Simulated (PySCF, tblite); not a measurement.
# C₆H₁₀F₂GeO: geometry, infrared bands and NMR shifts

What infrared bands and NMR shifts should C₆H₁₀F₂GeO (`C=[C](/C(F)=C\F)[Ge@H]([CH3])[O]C`) show?

Programs: tblite 0.8.0 and PySCF 2.14.0, with density-fitted response routines of our own. Each step states its level of theory. These are calculated values for one molecule in the gas phase, unless marked as measured. Atoms count from 0, in the outputs and in this text.

### 1 Starting geometry

20 atoms, charge 0, multiplicity 1; geometry from: force field or distance geometry start.

Bonds of the start (Å): C0–C1 1.32, C1–C2 1.50, C2–F3 1.36, C2–C4 1.33, C4–F5 1.35, C1–Ge6 1.93, Ge6–C7 1.95, Ge6–O8 1.81, O8–C9 1.41, C0–H10 1.08, C0–H11 1.09, C4–H12 1.08, Ge6–H13 1.55, C7–H14 1.10, C7–H15 1.10, C7–H16 1.11, C9–H17 1.11, C9–H18 1.11, C9–H19 1.10.

### 2 Relaxing the molecule with GFN2-xTB

What the job is given:

```
{"job": {"kind": "relax", "xc": "GFN2-xTB", "basis": "xTB"}, "charge": 0, "multiplicity": 1}
C      0.544300     0.368800    -2.340300
C      0.540600    -0.040900    -1.083500
C      1.511100    -1.101200    -0.650500
F      1.898100    -2.010200    -1.579100
C      2.025300    -1.172600     0.579000
F      1.770600    -0.242500     1.523000
Ge    -0.760200     0.711000     0.135500
C     -0.107700     2.415300     0.824200
O     -1.076300    -0.418200     1.512400
C     -1.862100    -1.478400     1.027100
H      1.231500    -0.025100    -3.068200
H     -0.172700     1.121900    -2.666200
H      2.716600    -1.965600     0.814600
H     -2.072300     0.968800    -0.641600
H      0.829300     2.265200     1.378600
H      0.063500     3.102200    -0.017200
H     -0.873200     2.852200     1.501300
H     -2.056200    -2.187500     1.856200
H     -1.318500    -2.037700     0.235700
H     -2.836900    -1.115000     0.655800
```

Command:

```console
OMP_NUM_THREADS=1 python probes_run.py task.json out
```

One launch serves the whole session: the jobs run in the order shown.

**Question.** This job is followed by: GFN2-xTB harmonic vibrations, gas phase; GIAO PBE0/pcSseg-1 NMR shielding, non-relativistic, gas phase. Predict these results of the whole session: strongest single infrared mode (GFN2-xTB); zero-point energy (GFN2-xTB); 13C shifts against TMS (PBE0/pcSseg-1); 1H shifts against TMS (PBE0/pcSseg-1, means over atoms taken as alike); 19F shifts against CFCl3 (PBE0/pcSseg-1); 73Ge shifts against GeMe4 (PBE0/pcSseg-1); 17O shifts against H2O (PBE0/pcSseg-1); surface potential, least and greatest.

As calculated:

| quantity | value |
| --- | --- |
| strongest single infrared mode (GFN2-xTB) | 1776 cm⁻¹, 414 km/mol |
| zero-point energy (GFN2-xTB) | 88.3 kcal/mol |
| 13C shifts against TMS (PBE0/pcSseg-1) | 163.8, 150.7, 142.9, 133.5, 57.2, 3.4 ppm |
| 1H shifts against TMS (PBE0/pcSseg-1, means over atoms taken as alike) | 7.50, 6.61, 5.94, 5.27, 3.80, 0.68 ppm |
| 19F shifts against CFCl3 (PBE0/pcSseg-1) | -171.7, -175.2 ppm |
| 73Ge shifts against GeMe4 (PBE0/pcSseg-1) | 47 ppm |
| 17O shifts against H2O (PBE0/pcSseg-1) | 16.7 ppm |
| surface potential, least and greatest | -1.56 V and 1.21 V |

In words: Over 197 steps the energy fell by 0.413 eV; of the close pairs, C1–Ge6 changed most, 1.935 to 2.004 Å. No mode is imaginary among the 54: a minimum at this level. The strongest single mode, at 1776 cm⁻¹, moves mainly H13. GFN2-xTB is a fitted tight-binding method: band positions and strengths are rough. Its intensities can rank the bands wrongly. The most deshielded hydrogen is H12 (hydrogen on an alkene CH), at 7.50 ppm: olefinic region. By nearest atom (PBE0/pcSseg-1), the HOMO sits on C4 27 %; C0, C2 about 18 % each and the LUMO on C0 26 %; C1, C4 about 18 % each. Spin-orbit coupling is left out, which matters for shieldings and couplings at and beside the heavy atoms.

Wall time with 20 atoms in the input: PBE0/pcSseg-1 NMR shielding in PySCF, 78 s, on one thread of Arm Neoverse V1. Time covers all that its run computed. The hosts were shared with other jobs, which can slow a run.
